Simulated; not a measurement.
**CS2 (carbon disulfide) at HSE06/STO-3G**

What is the electronic atomisation energy of CS2 (carbon disulfide) at HSE06/STO-3G? 

The results are computed with an electronic-structure code.

33 further runs of the same task are left out: 3 that didn't finish, 30 set aside as unsound or not needed.

## Step 1: Starting point

CS2 has 3 atoms, charge 0, and is taken as a singlet. SMILES: `S=C=S`. The shape is that of a PBE0-D4/def2-TZVP optimisation.

Bond lengths: S1–C2 1.548 Å, C2–S3 1.548 Å. Angles: S1–C2–S3 180.0°.

## Step 2: The energy at HSE06/STO-3G

Contents of job.yaml:

```yaml
crystal:
  periodic: [false, false, false]
  atoms:
    - symbol: S
      position_ang: [1.357000, -0.156000, 0.729100]
    - symbol: C
      position_ang: [-0.000000, -0.000000, -0.000000]
    - symbol: S
      position_ang: [-1.357000, 0.156000, -0.729100]
basis:
  gaussian:
    orbitals: STO-3G
hamiltonian:
  xc: hse06
accuracy: high
```

On the command line:

```console
$ dft run job.yaml --threads 1 --pin off --max-ram 2610MiB --events-out events.jsonl --progress --plain --runs-dir runs
```

What it wrote:

```text
Warning: RAYON_NUM_THREADS=1 ignored (pool sized by the plan → 1); use --threads N
Functional definition: HSE06
  name "HSE06"
  parameter a = 0.25
  parameter omega = 0.11/bohr
  exchange = pbe_x - a*pbe_x_sr(omega) + a*exact_x_sr(omega)
  correlation = pbe_c
399 factors; integrals over basis functions are off by at most 1.6e-8 eV
56 factors; integrals over basis functions are off by at most 1.2e-9 eV
mean field evaluation 1: about -22446.0551 eV, gradient 9.6e0 eV
mean field evaluation 2: about -22445.0887 eV, gradient 2.1e1 eV
mean field evaluation 4: about -22446.3270 eV, gradient 2.7e-2 eV
mean field evaluation 8: about -22446.3004 eV, gradient 1.4e-4 eV
mean field evaluation 16: about -22446.3004 eV, gradient 1.1e-9 eV
mean field -22446.30041746 eV, -824.8863256927 hartree, gradient 1.1e-9 eV, S^2 0.000000; 0 other end points of the search recorded, 0 dependent functions left out
reference -22446.30041879 eV, -824.8863257417 hartree; 19, 19 occupied and 4, 4 virtual orbitals, 399 factors
Total energy: -22446.30041879 eV, -824.8863257417 hartree
```

Wall time 1.2 s (1 thread of Arm Neoverse V1, shared host); peak memory 0.092 GiB.

## Step 3: The C atom at the same level

Contents of run.yaml:

```yaml
crystal:
  periodic: [false, false, false]
  atoms:
    - {symbol: C, position_ang: [0.000000, 0.000000, 0.000000]}
basis:
  gaussian: {orbitals: STO-3G}
magnetization: {spin_polarized: true, initial_magnetization: 2}
hamiltonian: {xc: {name: HSE06}}
accuracy: high
```

Run the same way, it converges to -37.30100 Eh (log not shown).

## Step 4: The S atom at the same level

Contents of molecule.yaml:

```yaml
basis:
  gaussian:
    orbitals: STO-3G
crystal:
  periodic: [false, false, false]
  atoms:
    - {symbol: S, position_ang: [0.000000, 0.000000, 0.000000]}
magnetization:
  spin_polarized: true
  initial_magnetization: 2
hamiltonian:
  xc: {name: HSE06}
accuracy: high
```

Run the same way, it converges to -393.53867 Eh (log not shown).

## Step 5: Outcome

At HSE06/STO-3G:

| quantity | value |
| --- | --- |
| molecule: total energy | -824.88633 Eh |
| C atom: total energy | -37.30100 Eh |
| C atom: ⟨S²⟩ | 2.000 |
| S atom: total energy | -393.53867 Eh |
| S atom: ⟨S²⟩ | 2.000 |
| electronic atomisation energy | 13.823 eV |

In words: Taking the molecule apart into free atoms costs 13.82 eV (1334 kJ/mol), before zero-point energy and without spin-orbit coupling. In a minimal basis such a difference can be off by several eV, whatever the method.
